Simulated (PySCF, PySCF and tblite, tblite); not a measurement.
# C6H8F6: conformers and averaged spectra

Which conformers does C6H8F6 (`FC(F)(F)CCCCC(F)(F)F`) populate, and what do their averaged NMR parameters look like?

Computed with tblite 0.8.0 (tight binding) and PySCF 2.14.0 (DFT, with response routines of our own); each step states its level. Atoms count from 0 throughout.

## 1. The molecule as given

20 atoms, charge 0, multiplicity 1; geometry from: MMFF94s geometry.

Bonds of the start (Å): C1–C4 1.51, C1–F2 1.34, C1–F3 1.35, C4–C5 1.53, C4–H12 1.09, C4–H13 1.09, C5–C6 1.52, C5–H14 1.10, C5–H15 1.11, C6–C7 1.53, C6–H16 1.10, C6–H17 1.10, C7–C8 1.52, C7–H18 1.10, C7–H19 1.09, C8–F10 1.35, C8–F11 1.35, C8–F9 1.36, F0–C1 1.36.

## 2. GFN2-xTB relaxation, conformer 1

The job: settings as JSON, then the geometry in Å.

```
{"job": {"xc": "GFN2-xTB", "basis": "xTB", "kind": "relax"}, "charge": 0, "multiplicity": 1}
F      3.278600     0.550600     1.233200
C      3.163800     0.238400    -0.083100
F      3.276100     1.369400    -0.787400
F      4.225100    -0.537300    -0.398700
C      1.868800    -0.489400    -0.356000
C      0.647500     0.368800    -0.017300
C     -0.652800    -0.366700    -0.315700
C     -1.864700     0.492000     0.041100
C     -3.164700    -0.237500    -0.252100
F     -4.231000     0.543200     0.067900
F     -3.273900    -0.555600    -1.562400
F     -3.271600    -1.376500     0.465800
H      1.834900    -0.758100    -1.414800
H      1.846600    -1.422000     0.207500
H      0.680300     1.312300    -0.586500
H      0.683300     0.642700     1.059500
H     -0.683400    -1.300700     0.265200
H     -0.688200    -0.647500    -1.373900
H     -1.841500     0.762200     1.104200
H     -1.838300     1.422500    -0.530600
```

Launch:

```bash
OMP_NUM_THREADS=1 python ens_run.py task.json out
```

One launch serves the whole session.

What it wrote:

```text
step      E/eV     max force
  0   -1234.40660    0.732
  1   -1234.44576    0.345
  2   -1234.46035    0.205
  3   -1234.46369    0.106
  4   -1234.46476    0.059
  5   -1234.46529    0.053
  6   -1234.46585    0.048
  7   -1234.46613    0.039
  8   -1234.46613    0.039
  9   -1234.46625    0.031
 10   -1234.46649    0.025
 11   -1234.46660    0.025
 12   -1234.46678    0.033
 13   -1234.46694    0.037
 14   -1234.46714    0.032
 15   -1234.46729    0.026
 16   -1234.46737    0.017
 17   -1234.46741    0.009
 18   -1234.46743    0.008
 19   -1234.46744    0.007
 20   -1234.46745    0.006
 21   -1234.46746    0.008
 22   -1234.46747    0.011
 23   -1234.46748    0.010
 24   -1234.46749    0.007
 25   -1234.46749    0.005
 26   -1234.46750    0.006
 27   -1234.46750    0.007
 28   -1234.46751    0.007
 29   -1234.46751    0.005
 30   -1234.46752    0.005
 31   -1234.46752    0.003
```

It took 0.91 s on 1 thread of Intel Xeon at 2.50GHz, shared host.

The energy fell by 0.061 eV, and the atoms moved 0.02 Å (root mean square).

GFN2-xTB relaxation, conformer 2:

The job: settings as JSON, then the geometry in Å.

```
{"job": {"xc": "GFN2-xTB", "basis": "xTB", "kind": "relax"}, "charge": 0, "multiplicity": 1}
F     -4.044400    -0.243500     0.740700
C     -2.892300     0.422300     0.549500
F     -3.088100     1.370300    -0.366800
F     -2.572700     1.032600     1.713400
C     -1.800600    -0.542800     0.131300
C     -0.468700     0.171200    -0.100200
C      0.622000    -0.807700    -0.547700
C      1.951000    -0.138800    -0.924600
C      2.675500     0.516200     0.224800
F      2.869300    -0.348700     1.242300
F      3.876700     0.967300    -0.181700
F      1.982800     1.573500     0.707400
H     -1.686300    -1.318700     0.895900
H     -2.107700    -1.039500    -0.804100
H     -0.167500     0.671200     0.836700
H     -0.588100     0.955800    -0.843300
H      0.259800    -1.364400    -1.414000
H      0.796500    -1.555300     0.247000
H      2.602800    -0.906800    -1.348700
H      1.775100     0.596500    -1.713700
```

What it wrote:

```text
step      E/eV     max force
  0   -1234.35393    0.856
  1   -1234.40129    0.389
  2   -1234.42356    0.210
  3   -1234.42762    0.089
  4   -1234.42864    0.068
  5   -1234.42929    0.052
  6   -1234.42983    0.050
  7   -1234.43019    0.052
  8   -1234.43050    0.054
  9   -1234.43082    0.048
 10   -1234.43113    0.043
 11   -1234.43142    0.044
 12   -1234.43174    0.045
 13   -1234.43213    0.050
 14   -1234.43258    0.054
 15   -1234.43301    0.049
 16   -1234.43338    0.051
 17   -1234.43374    0.051
 18   -1234.43410    0.047
 19   -1234.43440    0.035
 20   -1234.43440    0.035
 21   -1234.43452    0.029
 22   -1234.43470    0.022
 23   -1234.43478    0.020
 24   -1234.43488    0.022
 25   -1234.43495    0.020
 26   -1234.43503    0.023
 27   -1234.43509    0.021
 28   -1234.43514    0.015
 29   -1234.43518    0.013
 30   -1234.43521    0.014
 31   -1234.43525    0.017
 32   -1234.43528    0.017
 33   -1234.43531    0.012
 34   -1234.43533    0.014
 35   -1234.43536    0.016
 36   -1234.43540    0.017
 37   -1234.43544    0.016
 38   -1234.43549    0.018
 39   -1234.43555    0.021
 40   -1234.43559    0.020
 41   -1234.43563    0.014
 42   -1234.43565    0.011
 43   -1234.43568    0.014
 44   -1234.43571    0.015
 45   -1234.43575    0.020
 46   -1234.43579    0.017
 47   -1234.43583    0.012
 48   -1234.43585    0.010
 49   -1234.43586    0.008
 50   -1234.43587    0.009
 51   -1234.43588    0.008
 52   -1234.43589    0.009
 53   -1234.43591    0.010
 54   -1234.43592    0.010
 55   -1234.43593    0.009
 56   -1234.43594    0.007
 57   -1234.43595    0.007
 58   -1234.43597    0.009
 59   -1234.43598    0.012
 60   -1234.43601    0.011
 61   -1234.43603    0.011
 62   -1234.43605    0.011
 63   -1234.43607    0.010
 64   -1234.43609    0.010
 65   -1234.43610    0.009
 66   -1234.43611    0.009
 67   -1234.43612    0.007
 68   -1234.43613    0.007
 69   -1234.43615    0.009
 70   -1234.43616    0.008
 71   -1234.43617    0.007
 72   -1234.43618    0.007
 73   -1234.43619    0.008
 74   -1234.43621    0.009
 75   -1234.43622    0.007
 76   -1234.43623    0.006
 77   -1234.43624    0.005
 78   -1234.43625    0.005
 79   -1234.43625    0.005
 80   -1234.43625    0.005
 81   -1234.43626    0.005
 82   -1234.43626    0.005
 83   -1234.43627    0.005
 84   -1234.43628    0.007
 85   -1234.43628    0.007
 86   -1234.43629    0.005
 87   -1234.43630    0.006
 88   -1234.43630    0.006
 89   -1234.43631    0.008
 90   -1234.43632    0.006
 91   -1234.43633    0.006
 92   -1234.43633    0.006
 93   -1234.43634    0.007
 94   -1234.43635    0.008
 95   -1234.43635    0.007
 96   -1234.43636    0.005
 97   -1234.43637    0.005
 98   -1234.43637    0.005
 99   -1234.43638    0.005
100   -1234.43638    0.005
101   -1234.43638    0.005
102   -1234.43639    0.006
103   -1234.43640    0.005
104   -1234.43640    0.003
```

It took 2.6 s on 1 thread of Intel Xeon at 2.50GHz, shared host.

The energy fell by 0.082 eV, and the atoms moved 0.07 Å (root mean square).

## 3. GFN2-xTB relaxation, conformer 3

The job: settings as JSON, then the geometry in Å.

```
{"job": {"xc": "GFN2-xTB", "basis": "xTB", "kind": "relax"}, "charge": 0, "multiplicity": 1}
F      3.681400     0.885300     1.173900
C      2.993600     0.325000     0.141500
F      3.154600     1.112400    -0.925900
F      3.581500    -0.858100    -0.127400
C      1.535500     0.146100     0.517200
C      0.738600    -0.488000    -0.636200
C     -0.717200    -0.772000    -0.279500
C     -1.544900     0.493400    -0.051900
C     -3.004700     0.160200     0.194000
F     -3.558800    -0.488900    -0.851300
F     -3.160000    -0.611600     1.287700
F     -3.723700     1.292300     0.391000
H      1.454200    -0.475600     1.416900
H      1.125000     1.128500     0.757500
H      1.214900    -1.427400    -0.911700
H      0.781900     0.159700    -1.506700
H     -0.758100    -1.405100     0.622000
H     -1.161300    -1.362400    -1.094100
H     -1.168500     1.054300     0.807500
H     -1.469200     1.142400    -0.927500
```

What it wrote:

```text
step      E/eV     max force
  0   -1234.39968    0.662
  1   -1234.43050    0.320
  2   -1234.44435    0.217
  3   -1234.44701    0.100
  4   -1234.44787    0.045
  5   -1234.44821    0.046
  6   -1234.44857    0.034
  7   -1234.44857    0.034
  8   -1234.44867    0.021
  9   -1234.44876    0.021
 10   -1234.44881    0.022
 11   -1234.44886    0.013
 12   -1234.44889    0.011
 13   -1234.44891    0.012
 14   -1234.44893    0.009
 15   -1234.44894    0.007
 16   -1234.44895    0.007
 17   -1234.44897    0.012
 18   -1234.44900    0.017
 19   -1234.44903    0.016
 20   -1234.44905    0.010
 21   -1234.44906    0.009
 22   -1234.44908    0.010
 23   -1234.44909    0.013
 24   -1234.44911    0.010
 25   -1234.44912    0.006
 26   -1234.44913    0.006
 27   -1234.44913    0.006
 28   -1234.44914    0.007
 29   -1234.44915    0.007
 30   -1234.44916    0.008
 31   -1234.44917    0.009
 32   -1234.44918    0.009
 33   -1234.44919    0.005
 34   -1234.44920    0.005
 35   -1234.44920    0.005
 36   -1234.44920    0.006
 37   -1234.44921    0.008
 38   -1234.44922    0.008
 39   -1234.44922    0.007
 40   -1234.44923    0.006
 41   -1234.44923    0.005
 42   -1234.44923    0.004
```

It took 0.91 s on 1 thread of Intel Xeon at 2.50GHz, shared host.

Relaxing gained 0.050 eV and moved the atoms by 0.02 Å on average (rms).

GFN2-xTB relaxation, conformer 4:

The job: settings as JSON, then the geometry in Å.

```
{"job": {"xc": "GFN2-xTB", "basis": "xTB", "kind": "relax"}, "charge": 0, "multiplicity": 1}
F     -3.947900     0.679100     0.007200
C     -2.780300     0.232900    -0.478000
F     -2.678700    -1.082400    -0.145200
F     -2.811400     0.336600    -1.822200
C     -1.631400     1.029000     0.121600
C     -0.259500     0.698200    -0.477200
C      0.254200    -0.696100    -0.119000
C      1.635500    -1.026400    -0.699700
C      2.779500    -0.232000    -0.120400
F      3.951300    -0.683500    -0.593500
F      2.684000     1.076600    -0.442900
F      2.806000    -0.332600     1.225600
H     -1.836100     2.094900    -0.057000
H     -1.604800     0.895700     1.199100
H      0.443700     1.457700    -0.092500
H     -0.285100     0.815800    -1.552300
H     -0.446800    -1.446100    -0.492100
H      0.280200    -0.820600     0.974800
H      1.829500    -2.090800    -0.516800
H      1.613200    -0.895300    -1.785400
```

What it wrote:

```text
step      E/eV     max force
  0   -1234.33672    0.876
  1   -1234.38880    0.467
  2   -1234.41910    0.202
  3   -1234.42357    0.123
  4   -1234.42515    0.077
  5   -1234.42626    0.069
  6   -1234.42718    0.071
  7   -1234.42785    0.068
  8   -1234.42856    0.060
  9   -1234.42930    0.068
 10   -1234.42993    0.067
 11   -1234.43042    0.058
 12   -1234.43093    0.050
 13   -1234.43158    0.055
 14   -1234.43238    0.068
 15   -1234.43326    0.092
 16   -1234.43423    0.097
 17   -1234.43534    0.100
 18   -1234.43639    0.078
 19   -1234.43707    0.047
 20   -1234.43744    0.044
 21   -1234.43774    0.046
 22   -1234.43808    0.041
 23   -1234.43835    0.034
 24   -1234.43835    0.034
 25   -1234.43844    0.019
 26   -1234.43850    0.017
 27   -1234.43854    0.015
 28   -1234.43858    0.015
 29   -1234.43862    0.014
 30   -1234.43865    0.014
 31   -1234.43867    0.010
 32   -1234.43868    0.008
 33   -1234.43869    0.006
 34   -1234.43869    0.005
 35   -1234.43869    0.005
 36   -1234.43870    0.005
 37   -1234.43870    0.004
 38   -1234.43871    0.005
 39   -1234.43871    0.004
 40   -1234.43871    0.004
 41   -1234.43872    0.005
 42   -1234.43872    0.006
 43   -1234.43873    0.007
 44   -1234.43873    0.005
 45   -1234.43874    0.007
 46   -1234.43875    0.008
 47   -1234.43876    0.010
 48   -1234.43877    0.009
 49   -1234.43879    0.008
 50   -1234.43880    0.008
 51   -1234.43881    0.009
 52   -1234.43883    0.013
 53   -1234.43885    0.014
 54   -1234.43887    0.010
 55   -1234.43889    0.009
 56   -1234.43891    0.011
 57   -1234.43893    0.011
 58   -1234.43895    0.010
 59   -1234.43896    0.007
 60   -1234.43898    0.009
 61   -1234.43899    0.010
 62   -1234.43900    0.008
 63   -1234.43902    0.008
 64   -1234.43902    0.009
 65   -1234.43904    0.009
 66   -1234.43905    0.011
 67   -1234.43908    0.011
 68   -1234.43910    0.011
 69   -1234.43912    0.010
 70   -1234.43913    0.006
 71   -1234.43913    0.005
 72   -1234.43914    0.006
 73   -1234.43914    0.006
 74   -1234.43915    0.006
 75   -1234.43916    0.005
 76   -1234.43916    0.005
 77   -1234.43916    0.005
 78   -1234.43917    0.005
 79   -1234.43917    0.005
 80   -1234.43918    0.006
 81   -1234.43918    0.005
 82   -1234.43919    0.005
 83   -1234.43919    0.003
```

Wall time 2.8 s (1 thread of Intel Xeon at 2.50GHz, shared host).

Gain 0.102 eV; displacement 0.08 Å root mean square.

## 4. GFN2-xTB relaxation, conformer 5

The job: settings as JSON, then the geometry in Å.

```
{"job": {"xc": "GFN2-xTB", "basis": "xTB", "kind": "relax"}, "charge": 0, "multiplicity": 1}
F      3.005900     0.902600     0.216800
C      2.299200     0.356500    -0.807900
F      1.426100     1.259300    -1.245600
F      3.171900     0.109400    -1.811400
C      1.616000    -0.928600    -0.359400
C      0.707100    -0.777600     0.856800
C     -0.452900     0.212100     0.728900
C     -1.412600    -0.121400    -0.400700
C     -2.623100     0.783800    -0.404300
F     -3.333300     0.669400     0.746700
F     -2.273800     2.077900    -0.550300
F     -3.460300     0.469100    -1.423700
H      1.041400    -1.333000    -1.198400
H      2.392400    -1.671200    -0.134100
H      1.323300    -0.465500     1.718700
H      0.305500    -1.765100     1.121600
H     -0.070600     1.232200     0.615000
H     -1.004400     0.196100     1.682600
H     -0.912100    -0.032400    -1.365200
H     -1.750900    -1.163000    -0.304700
```

What it wrote:

```text
step      E/eV     max force
  0   -1234.33857    0.840
  1   -1234.38556    0.362
  2   -1234.40426    0.254
  3   -1234.40963    0.136
  4   -1234.41100    0.088
  5   -1234.41172    0.079
  6   -1234.41246    0.057
  7   -1234.41301    0.053
  8   -1234.41351    0.048
  9   -1234.41399    0.052
 10   -1234.41439    0.047
 11   -1234.41468    0.042
 12   -1234.41495    0.043
 13   -1234.41531    0.047
 14   -1234.41578    0.061
 15   -1234.41627    0.052
 16   -1234.41671    0.049
 17   -1234.41711    0.048
 18   -1234.41751    0.054
 19   -1234.41788    0.051
 20   -1234.41819    0.051
 21   -1234.41850    0.058
 22   -1234.41887    0.052
 23   -1234.41925    0.049
 24   -1234.41956    0.036
 25   -1234.41956    0.036
 26   -1234.41970    0.033
 27   -1234.41999    0.029
 28   -1234.42010    0.029
 29   -1234.42024    0.024
 30   -1234.42035    0.022
 31   -1234.42050    0.031
 32   -1234.42065    0.029
 33   -1234.42079    0.026
 34   -1234.42093    0.031
 35   -1234.42108    0.033
 36   -1234.42124    0.031
 37   -1234.42136    0.026
 38   -1234.42147    0.027
 39   -1234.42157    0.028
 40   -1234.42170    0.029
 41   -1234.42183    0.028
 42   -1234.42195    0.024
 43   -1234.42206    0.026
 44   -1234.42218    0.026
 45   -1234.42232    0.030
 46   -1234.42249    0.031
 47   -1234.42269    0.035
 48   -1234.42292    0.045
 49   -1234.42316    0.046
 50   -1234.42337    0.031
 51   -1234.42353    0.024
 52   -1234.42365    0.027
 53   -1234.42376    0.026
 54   -1234.42388    0.023
 55   -1234.42398    0.019
 56   -1234.42407    0.019
 57   -1234.42415    0.023
 58   -1234.42424    0.024
 59   -1234.42434    0.023
 60   -1234.42443    0.018
 61   -1234.42450    0.016
 62   -1234.42455    0.015
 63   -1234.42458    0.014
 64   -1234.42460    0.011
 65   -1234.42462    0.009
 66   -1234.42465    0.011
 67   -1234.42467    0.013
 68   -1234.42470    0.012
 69   -1234.42471    0.009
 70   -1234.42472    0.007
 71   -1234.42473    0.009
 72   -1234.42474    0.009
 73   -1234.42475    0.009
 74   -1234.42477    0.006
 75   -1234.42477    0.006
 76   -1234.42478    0.005
 77   -1234.42478    0.004
 78   -1234.42479    0.004
```

Run time: 2.5 s. Hardware: 1 thread of Intel Xeon at 2.50GHz, shared host.

The energy fell by 0.086 eV, and the atoms moved 0.11 Å (root mean square).

GFN2-xTB relaxation, conformer 6:

The job: settings as JSON, then the geometry in Å.

```
{"job": {"xc": "GFN2-xTB", "basis": "xTB", "kind": "relax"}, "charge": 0, "multiplicity": 1}
F      2.546000    -1.422000     0.559400
C      2.635000    -0.255400    -0.131700
F      3.951900     0.097400    -0.122700
F      2.281200    -0.484700    -1.410300
C      1.794200     0.826600     0.515300
C      0.311000     0.465000     0.673300
C     -0.417800     0.240500    -0.650900
C     -1.937800     0.199400    -0.504400
C     -2.460600    -0.958500     0.329000
F     -3.821100    -0.980600     0.305200
F     -2.027400    -2.143800    -0.139300
F     -2.093900    -0.847300     1.620500
H      2.202100     1.058700     1.508000
H      1.888200     1.743300    -0.090800
H     -0.175300     1.290700     1.224500
H      0.236100    -0.427600     1.316500
H     -0.076200    -0.693900    -1.103300
H     -0.166300     1.040400    -1.343900
H     -2.301800     1.143500    -0.078800
H     -2.372700     0.119000    -1.506600
```

What it wrote:

```text
step      E/eV     max force
  0   -1234.33161    0.792
  1   -1234.38233    0.417
  2   -1234.40560    0.301
  3   -1234.40956    0.097
  4   -1234.41107    0.073
  5   -1234.41195    0.072
  6   -1234.41294    0.064
  7   -1234.41360    0.065
  8   -1234.41419    0.063
  9   -1234.41471    0.055
 10   -1234.41515    0.042
 11   -1234.41549    0.046
 12   -1234.41583    0.049
 13   -1234.41631    0.063
 14   -1234.41697    0.075
 15   -1234.41771    0.068
 16   -1234.41841    0.069
 17   -1234.41909    0.062
 18   -1234.41977    0.051
 19   -1234.42030    0.049
 20   -1234.42060    0.034
 21   -1234.42060    0.034
 22   -1234.42071    0.031
 23   -1234.42094    0.024
 24   -1234.42100    0.022
 25   -1234.42109    0.015
 26   -1234.42114    0.015
 27   -1234.42119    0.014
 28   -1234.42123    0.011
 29   -1234.42125    0.012
 30   -1234.42127    0.011
 31   -1234.42129    0.011
 32   -1234.42131    0.010
 33   -1234.42133    0.011
 34   -1234.42135    0.010
 35   -1234.42137    0.012
 36   -1234.42140    0.013
 37   -1234.42143    0.016
 38   -1234.42148    0.015
 39   -1234.42152    0.013
 40   -1234.42156    0.014
 41   -1234.42159    0.011
 42   -1234.42161    0.009
 43   -1234.42162    0.009
 44   -1234.42164    0.008
 45   -1234.42165    0.009
 46   -1234.42167    0.011
 47   -1234.42168    0.010
 48   -1234.42170    0.010
 49   -1234.42172    0.012
 50   -1234.42175    0.012
 51   -1234.42178    0.017
 52   -1234.42182    0.017
 53   -1234.42186    0.014
 54   -1234.42189    0.014
 55   -1234.42193    0.017
 56   -1234.42197    0.013
 57   -1234.42199    0.010
 58   -1234.42201    0.009
 59   -1234.42202    0.009
 60   -1234.42203    0.009
 61   -1234.42205    0.009
 62   -1234.42207    0.013
 63   -1234.42210    0.013
 64   -1234.42212    0.009
 65   -1234.42214    0.009
 66   -1234.42215    0.009
 67   -1234.42218    0.012
 68   -1234.42220    0.013
 69   -1234.42223    0.011
 70   -1234.42226    0.011
 71   -1234.42228    0.011
 72   -1234.42230    0.011
 73   -1234.42231    0.009
 74   -1234.42232    0.007
 75   -1234.42234    0.007
 76   -1234.42235    0.009
 77   -1234.42236    0.008
 78   -1234.42237    0.006
 79   -1234.42238    0.006
 80   -1234.42238    0.005
 81   -1234.42239    0.007
 82   -1234.42240    0.004
 83   -1234.42240    0.003
```

It took 3.4 s on 1 thread of Intel Xeon at 2.50GHz, shared host.

Gain 0.091 eV; displacement 0.08 Å root mean square.

(Part 1 of 4 ends here.)
